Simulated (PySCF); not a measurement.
# From one method to the next for SrO⁺, part 2 of 3

PySCF 2.14.0; each run moves one setting of the base script, with the edits that it forces.

### 5 CASCI (ROHF)

Variant 3 changes step after the SCF: tddft → casci; SCF type: UKS → ROHF; functional: b3pw91 → none (Hartree–Fock); active space: none → 9 electrons in 8 orbitals.

Input file input.py:

```python
from pyscf import gto, scf, mcscf

mol = gto.M(
    atom='Sr 0 0 0; O 0 0 2.241',
    basis='lanl2dz',
    ecp={'Sr': 'lanl2dz'},
    charge=1,
    spin=1,
    verbose=4,
)
mf = scf.ROHF(mol)
mf.kernel()
mc = mcscf.CASCI(mf, 8, 9)
mc.kernel()
mc.analyze()
mf.dip_moment()
print('orbital energies (hartree):', mf.mo_energy[..., max(0, mol.nelec[1]-3):mol.nelec[0]+3].round(4))
```

Started as:

```sh
> OMP_NUM_THREADS=1 python input.py
```

Log:

```text
PySCF version 2.14.0

[INPUT] verbose = 4
[INPUT] num. atoms = 2
[INPUT] num. electrons = 17
[INPUT] charge = 1
[INPUT] spin (= nelec alpha-beta = 2S) = 1
[INPUT] symmetry False subgroup None
[INPUT] Mole.unit = angstrom
[INPUT] Symbol           X                Y                Z      unit          X                Y                Z       unit  Magmom
[INPUT]  1 Sr     0.000000000000   0.000000000000   0.000000000000 AA    0.000000000000   0.000000000000   0.000000000000 Bohr   0.0
[INPUT]  2 O      0.000000000000   0.000000000000   2.241000000000 AA    0.000000000000   0.000000000000   4.234876245150 Bohr   0.0

nuclear repulsion = 18.8907527325301
number of shells = 10
number of NR pGTOs = 48
number of NR cGTOs = 21
basis = lanl2dz
ecp = {'Sr': 'lanl2dz'}

******** <class 'pyscf.scf.rohf.ROHF'> ********
method = ROHF
initial guess = minao
damping factor = 0
level_shift factor = 0
DIIS = <class 'pyscf.scf.diis.CDIIS'>
diis_start_cycle = 1
diis_space = 8
diis_damp = 0
SCF conv_tol = 1e-09
SCF conv_tol_grad = None
SCF max_cycles = 50
direct_scf = True
direct_scf_tol = 1e-13
num. doubly occ = 8  num. singly occ = 1
Set gradient conv threshold to 3.16228e-05
init E= -106.646608817232
  HOMO = -0.319245213879802  LUMO = 0.0524359033486594  gap/eV = 10.11396
cycle= 1 E= -104.277898144919  delta_E= 2.37  |g|= 0.925  |ddm|= 1.75

WARN: HOMO -0.0728968830891676 >= LUMO -0.250780026413032

cycle= 2 E= -104.513510372758  delta_E= -0.236  |g|= 0.717  |ddm|= 1.22
  HOMO = -0.346491474569675  LUMO = -0.217234445033087  gap/eV = 3.51726
cycle= 3 E= -104.711064309305  delta_E= -0.198  |g|= 0.0979  |ddm|= 0.71
  HOMO = -0.289295234186722  LUMO = -0.187614634988992  gap/eV = 2.76687
cycle= 4 E= -104.708107189597  delta_E= 0.00296  |g|= 0.0722  |ddm|= 0.378
  HOMO = -0.280785385893466  LUMO = -0.190568308603587  gap/eV = 2.45493
cycle= 5 E= -104.712339029873  delta_E= -0.00423  |g|= 0.0456  |ddm|= 0.394
  HOMO = -0.280104659795182  LUMO = -0.18905951841663  gap/eV = 2.47746
cycle= 6 E= -104.718857995866  delta_E= -0.00652  |g|= 0.0199  |ddm|= 0.152
  HOMO = -0.2670103094153  LUMO = -0.199283184269539  gap/eV = 1.84295
cycle= 7 E= -104.719176027944  delta_E= -0.000318  |g|= 0.011  |ddm|= 0.0432
  HOMO = -0.256539608872767  LUMO = -0.207350319715455  gap/eV = 1.33851
cycle= 8 E= -104.719249724253  delta_E= -7.37e-05  |g|= 0.00287  |ddm|= 0.0202
  HOMO = -0.260364632111565  LUMO = -0.204130810589411  gap/eV = 1.53020
cycle= 9 E= -104.719252056309  delta_E= -2.33e-06  |g|= 0.000995  |ddm|= 0.00522
  HOMO = -0.259980467933561  LUMO = -0.204541857341192  gap/eV = 1.50856
cycle= 10 E= -104.719252217232  delta_E= -1.61e-07  |g|= 0.00102  |ddm|= 0.00722
  HOMO = -0.259914853416537  LUMO = -0.204591730764315  gap/eV = 1.50542
cycle= 11 E= -104.719254972897  delta_E= -2.76e-06  |g|= 9.67e-05  |ddm|= 0.00398
  HOMO = -0.259854031602802  LUMO = -0.204644469473882  gap/eV = 1.50233
cycle= 12 E= -104.719254987848  delta_E= -1.5e-08  |g|= 6.07e-05  |ddm|= 0.000267
  HOMO = -0.259838436466004  LUMO = -0.204660402233982  gap/eV = 1.50147
cycle= 13 E= -104.719254999023  delta_E= -1.12e-08  |g|= 3.79e-06  |ddm|= 0.000237
  HOMO = -0.259839941338617  LUMO = -0.204659285643274  gap/eV = 1.50154
cycle= 14 E= -104.719254999062  delta_E= -3.85e-11  |g|= 3.32e-07  |ddm|= 1.31e-05
  HOMO = -0.25983993036734  LUMO = -0.2046592096168  gap/eV = 1.50154
Extra cycle  E= -104.719254999061  delta_E= 8.81e-13  |g|= 6.43e-07  |ddm|= 2.87e-06
converged SCF energy = -104.719254999061

******** <class 'pyscf.mcscf.casci.CASCI'> ********
CAS (5e+4e, 8o), ncore = 4, nvir = 9
natorb = False
canonicalization = True
sorting_mo_energy = False
******** <class 'pyscf.fci.direct_spin1.FCISolver'> ********
max. cycles = 200
conv_tol = 1e-08
davidson only = False
linear dependence = 1e-12
level shift = 0.001
max iter space = 12
nroots = 1
pspace_size = 400
spin = None
Density matrix diagonal elements [1.99998124e+00 1.99983631e+00 1.99887756e+00 1.99887642e+00
 1.00001998e+00 3.43618386e-04 1.03474912e-03 1.03012808e-03]
CASCI converged
CASCI E = -104.720115414661  E(CI) = -24.8062856767563  S^2 = 0.7500000
Natural occ [1.99998128e+00 1.99983656e+00 1.99897561e+00 1.99897441e+00
 1.00008044e+00 9.39592127e-04 9.29212615e-04 2.82900628e-04]
Natural orbital (expansion on meta-Lowdin AOs) in CAS space
               #1        #2        #3        #4        #5
0 Sr 4s          0.00000  -0.02405   0.00000  -0.00000   0.00128
0 Sr 5s         -0.00000   0.10876  -0.00000  -0.00000  -0.12783
0 Sr 6s         -0.00000   0.00854  -0.00000  -0.00000  -0.01166
0 Sr 4px         0.67992   0.00000  -0.00519  -0.00544  -0.00000
0 Sr 4py         0.73322   0.00000   0.00481  -0.00586  -0.00000
0 Sr 4pz         0.00000  -0.35466   0.00000  -0.00000   0.00354
0 Sr 5px        -0.00054  -0.00000   0.05796   0.05375  -0.00000
0 Sr 5py        -0.00058  -0.00000  -0.05375   0.05796  -0.00000
0 Sr 5pz        -0.00000   0.01438  -0.00000   0.00000   0.00689
0 Sr 6px         0.00177  -0.00000   0.02969   0.02752  -0.00000
0 Sr 6py         0.00190  -0.00000  -0.02753   0.02968  -0.00000
0 Sr 6pz        -0.00000   0.01130  -0.00000   0.00000   0.00497
1 O 1s          -0.00000   0.00032  -0.00000   0.00000   0.00025
1 O 2s          -0.00000   0.92313  -0.00000   0.00000   0.11300
1 O 3s          -0.00000   0.02880  -0.00000  -0.00000  -0.02184
1 O 2px          0.00568  -0.00000   0.72747   0.67455  -0.00000
1 O 2py          0.00612  -0.00000  -0.67456   0.72746  -0.00000
1 O 2pz          0.00000  -0.08914   0.00000   0.00000   0.98423
1 O 3px         -0.00255  -0.00000   0.06486   0.06014  -0.00000
1 O 3py         -0.00275  -0.00000  -0.06014   0.06486  -0.00000
1 O 3pz          0.00000  -0.02118   0.00000   0.00000   0.03854
               #6        #7        #8
0 Sr 4s         -0.00000  -0.00000   0.00080
0 Sr 5s         -0.00000  -0.00000   0.74412
0 Sr 6s         -0.00000  -0.00000   0.48913
0 Sr 4px        -0.00045   0.00038   0.00000
0 Sr 4py        -0.00049  -0.00035   0.00000
0 Sr 4pz        -0.00000  -0.00000   0.01160
0 Sr 5px         0.44235  -0.47703   0.00000
0 Sr 5py         0.47703   0.44235   0.00000
0 Sr 5pz         0.00000   0.00000  -0.34077
0 Sr 6px         0.51300  -0.55322   0.00000
0 Sr 6py         0.55322   0.51300   0.00000
0 Sr 6pz         0.00000   0.00000  -0.25289
1 O 1s          -0.00000  -0.00000   0.00008
1 O 2s           0.00000   0.00000  -0.06521
1 O 3s           0.00000   0.00000  -0.04722
1 O 2px         -0.05743   0.06193  -0.00000
1 O 2py         -0.06193  -0.05743  -0.00000
1 O 2pz         -0.00000   0.00000   0.10889
1 O 3px          0.01395  -0.01505   0.00000
1 O 3py          0.01505   0.01395   0.00000
1 O 3pz         -0.00000  -0.00000   0.09209
<mo_coeff-mcscf|mo_coeff-hf>  1      1        1.00000000
<mo_coeff-mcscf|mo_coeff-hf>  2      2        0.99999989
<mo_coeff-mcscf|mo_coeff-hf>  3      3        0.99999989
<mo_coeff-mcscf|mo_coeff-hf>  4      4        1.00000000
<mo_coeff-mcscf|mo_coeff-hf>  5      5        1.00000000
<mo_coeff-mcscf|mo_coeff-hf>  6      6        1.00000000
<mo_coeff-mcscf|mo_coeff-hf>  7      7        1.00000000
<mo_coeff-mcscf|mo_coeff-hf>  8      8        1.00000000
<mo_coeff-mcscf|mo_coeff-hf>  9      9        1.00000000
<mo_coeff-mcscf|mo_coeff-hf>  10     10       1.00000000
<mo_coeff-mcscf|mo_coeff-hf>  11     11       1.00000000
<mo_coeff-mcscf|mo_coeff-hf>  12     12       1.00000000
<mo_coeff-mcscf|mo_coeff-hf>  13     13       0.99999407
<mo_coeff-mcscf|mo_coeff-hf>  14     14      -0.70450482
<mo_coeff-mcscf|mo_coeff-hf>  14     15       0.70969917
<mo_coeff-mcscf|mo_coeff-hf>  15     14       0.70969917
<mo_coeff-mcscf|mo_coeff-hf>  15     15       0.70450482
<mo_coeff-mcscf|mo_coeff-hf>  16     16       0.99999406
<mo_coeff-mcscf|mo_coeff-hf>  17     17      -0.41595618
<mo_coeff-mcscf|mo_coeff-hf>  17     18       0.90938463
<mo_coeff-mcscf|mo_coeff-hf>  18     17       0.90938463
<mo_coeff-mcscf|mo_coeff-hf>  18     18       0.41595618
<mo_coeff-mcscf|mo_coeff-hf>  19     19       0.99999974
<mo_coeff-mcscf|mo_coeff-hf>  20     20       0.99999971
<mo_coeff-mcscf|mo_coeff-hf>  21     21       0.99999975
** Largest CI components **
  [alpha occ-orbitals] [beta occ-orbitals]            CI coefficient
  [0 1 2 3 4]          [0 1 2 3]                       0.999052836876
 ** Mulliken pop on meta-lowdin orthogonal AOs  **
 ** Mulliken pop  **
pop of  0 Sr 4s           1.99995
pop of  0 Sr 5s           0.04131
pop of  0 Sr 6s           0.00035
pop of  0 Sr 4px          1.99994
pop of  0 Sr 4py          1.99994
pop of  0 Sr 4pz          1.99873
pop of  0 Sr 5px          0.01289
pop of  0 Sr 5py          0.01289
pop of  0 Sr 5pz          0.00053
pop of  0 Sr 6px          0.00382
pop of  0 Sr 6py          0.00382
pop of  0 Sr 6pz          0.00033
pop of  1 O 1s            2.00000
pop of  1 O 2s            1.96623
pop of  1 O 3s            0.00214
pop of  1 O 2px           1.96759
pop of  1 O 2py           1.96759
pop of  1 O 2pz           0.98807
pop of  1 O 3px           0.01567
pop of  1 O 3py           0.01567
pop of  1 O 3pz           0.00254
 ** Mulliken atomic charges  **
charge of    0Sr =      1.92550
charge of    1O =     -0.92550
Mulliken spin population analysis on meta-Lowdin AOs:
 ** Mulliken pop on meta-lowdin orthogonal AOs  **
 ** Mulliken pop  **
pop of  0 Sr 4s           0.00000
pop of  0 Sr 5s           0.01682
pop of  0 Sr 6s           0.00021
pop of  0 Sr 4px         -0.00000
pop of  0 Sr 4py         -0.00000
pop of  0 Sr 4pz          0.00000
pop of  0 Sr 5px         -0.00169
pop of  0 Sr 5py         -0.00169
pop of  0 Sr 5pz          0.00005
pop of  0 Sr 6px         -0.00092
pop of  0 Sr 6py         -0.00092
pop of  0 Sr 6pz          0.00003
pop of  1 O 1s            0.00000
pop of  1 O 2s            0.01254
pop of  1 O 3s            0.00047
pop of  1 O 2px           0.00329
pop of  1 O 2py           0.00329
pop of  1 O 2pz           0.96716
pop of  1 O 3px          -0.00006
pop of  1 O 3py          -0.00006
pop of  1 O 3pz           0.00148
 ** Mulliken atomic charges  **
charge of    0Sr =      9.98810
charge of    1O =      7.01190
spop of 0 Sr 4s         0.00000
spop of 0 Sr 5s         0.01682
spop of 0 Sr 6s         0.00021
spop of 0 Sr 4px       -0.00000
spop of 0 Sr 4py       -0.00000
spop of 0 Sr 4pz        0.00000
spop of 0 Sr 5px       -0.00169
spop of 0 Sr 5py       -0.00169
spop of 0 Sr 5pz        0.00005
spop of 0 Sr 6px       -0.00092
spop of 0 Sr 6py       -0.00092
spop of 0 Sr 6pz        0.00003
spop of 1 O 1s          0.00000
spop of 1 O 2s          0.01254
spop of 1 O 3s          0.00047
spop of 1 O 2px         0.00329
spop of 1 O 2py         0.00329
spop of 1 O 2pz         0.96716
spop of 1 O 3px        -0.00006
spop of 1 O 3py        -0.00006
spop of 1 O 3pz         0.00148
Mulliken atomic spins:
spin of  0Sr =      0.01190
spin of  1O =      0.98810

WARN: System has nonzero charge 1; the dipole moment is origin-dependent.
Location of origin: [0. 0. 0.]

Dipole moment(X, Y, Z, Debye):  0.00000, -0.00000, -9.71625
orbital energies (hartree): [-1.2102 -0.5232 -0.5232 -0.2598 -0.2047 -0.1148 -0.1148]
```

Wall time 0.83 s (1 thread of Arm Neoverse V2, shared host).

Result: E(SCF) = -104.719255 Eh, 14 cycles, E(CAS) − E(SCF) = -0.00086 Eh.

Natural occupations of the active orbitals: 2.00, 2.00, 2.00, 2.00, 1.00, 0.00, 0.00, 0.00. All lie within 0.1 of a whole number.

### 6 MP2 (UHF)

Variant 4 changes step after the SCF: tddft → mp2; SCF type: UKS → UHF; functional: b3pw91 → none (Hartree–Fock).

Input file input.py:

```python
from pyscf import gto, scf, mp

mol = gto.M(
    atom='Sr 0 0 0; O 0 0 2.241',
    basis='lanl2dz',
    ecp={'Sr': 'lanl2dz'},
    charge=1,
    spin=1,
    verbose=4,
)
mf = scf.UHF(mol)
mf.kernel()
mp.MP2(mf).kernel()
mf.dip_moment()
print('orbital energies (hartree):', [e[max(0, n-3):n+3].round(4) for e, n in zip(mf.mo_energy, mol.nelec)])
```

Started as:

```sh
> OMP_NUM_THREADS=1 python input.py
```

Log:

```text
PySCF version 2.14.0

[INPUT] verbose = 4
[INPUT] num. atoms = 2
[INPUT] num. electrons = 17
[INPUT] charge = 1
[INPUT] spin (= nelec alpha-beta = 2S) = 1
[INPUT] symmetry False subgroup None
[INPUT] Mole.unit = angstrom
[INPUT] Symbol           X                Y                Z      unit          X                Y                Z       unit  Magmom
[INPUT]  1 Sr     0.000000000000   0.000000000000   0.000000000000 AA    0.000000000000   0.000000000000   0.000000000000 Bohr   0.0
[INPUT]  2 O      0.000000000000   0.000000000000   2.241000000000 AA    0.000000000000   0.000000000000   4.234876245150 Bohr   0.0

nuclear repulsion = 18.8907527325301
number of shells = 10
number of NR pGTOs = 48
number of NR cGTOs = 21
basis = lanl2dz
ecp = {'Sr': 'lanl2dz'}

******** <class 'pyscf.scf.uhf.UHF'> ********
method = UHF
initial guess = minao
damping factor = 0
level_shift factor = 0
DIIS = <class 'pyscf.scf.diis.CDIIS'>
diis_start_cycle = 1
diis_space = 8
diis_damp = 0
SCF conv_tol = 1e-09
SCF conv_tol_grad = None
SCF max_cycles = 50
direct_scf = True
direct_scf_tol = 1e-13
number electrons alpha = 9  beta = 8
Set gradient conv threshold to 3.16228e-05
init E= -106.646608817232
[... the frontier-level lines of each cycle are left out ...]

cycle= 1 E= -104.277898144919  delta_E= 2.37  |g|= 0.786  |ddm|= 1.75
cycle= 2 E= -104.629443102729  delta_E= -0.352  |g|= 0.413  |ddm|= 0.997
cycle= 3 E= -104.714373914396  delta_E= -0.0849  |g|= 0.0969  |ddm|= 0.395
cycle= 4 E= -104.719753937296  delta_E= -0.00538  |g|= 0.0214  |ddm|= 0.0844
cycle= 5 E= -104.720239858179  delta_E= -0.000486  |g|= 0.00702  |ddm|= 0.0298
cycle= 6 E= -104.720316950161  delta_E= -7.71e-05  |g|= 0.00209  |ddm|= 0.0144
cycle= 7 E= -104.72032556812  delta_E= -8.62e-06  |g|= 0.000791  |ddm|= 0.00514
cycle= 8 E= -104.720327062337  delta_E= -1.49e-06  |g|= 0.000122  |ddm|= 0.00294
cycle= 9 E= -104.720327095132  delta_E= -3.28e-08  |g|= 3.23e-05  |ddm|= 0.000364
cycle= 10 E= -104.720327096412  delta_E= -1.28e-09  |g|= 7.69e-06  |ddm|= 6.41e-05
cycle= 11 E= -104.72032709651  delta_E= -9.77e-11  |g|= 1.05e-06  |ddm|= 2.03e-05
Extra cycle  E= -104.720327096511  delta_E= -1.56e-12  |g|= 5.17e-07  |ddm|= 1.81e-06
converged SCF energy = -104.720327096511  <S^2> = 0.75589929  2S+1 = 2.0058906

******** <class 'pyscf.mp.ump2.UMP2'> ********
nocc = (np.int64(9), np.int64(8)), nmo = (21, 21)
E(UMP2) = -104.809513061325  E_corr = -0.08918596481381
E(SCS-UMP2) = -104.806921232283  E_corr = -0.0865941357717128
E_corr(same-spin) = -0.0235719484671452
E_corr(oppo-spin) = -0.0656140163466648

WARN: System has nonzero charge 1; the dipole moment is origin-dependent.
Location of origin: [0. 0. 0.]

Dipole moment(X, Y, Z, Debye):  0.00000,  0.00000, -9.69008
orbital energies (hartree): [array([-0.644 , -0.5527, -0.5527, -0.2065, -0.1152, -0.1152]), array([-1.1391, -0.495 , -0.495 , -0.2091, -0.1141, -0.1141])]
```

It took 0.7 s on 1 thread of Arm Neoverse V2, shared host.

Result: E(SCF) = -104.720327 Eh, 11 cycles, E(MP2) − E(SCF) = -0.08919 Eh, ⟨S²⟩ = 0.756.

(Continued in part 3 of 3.)
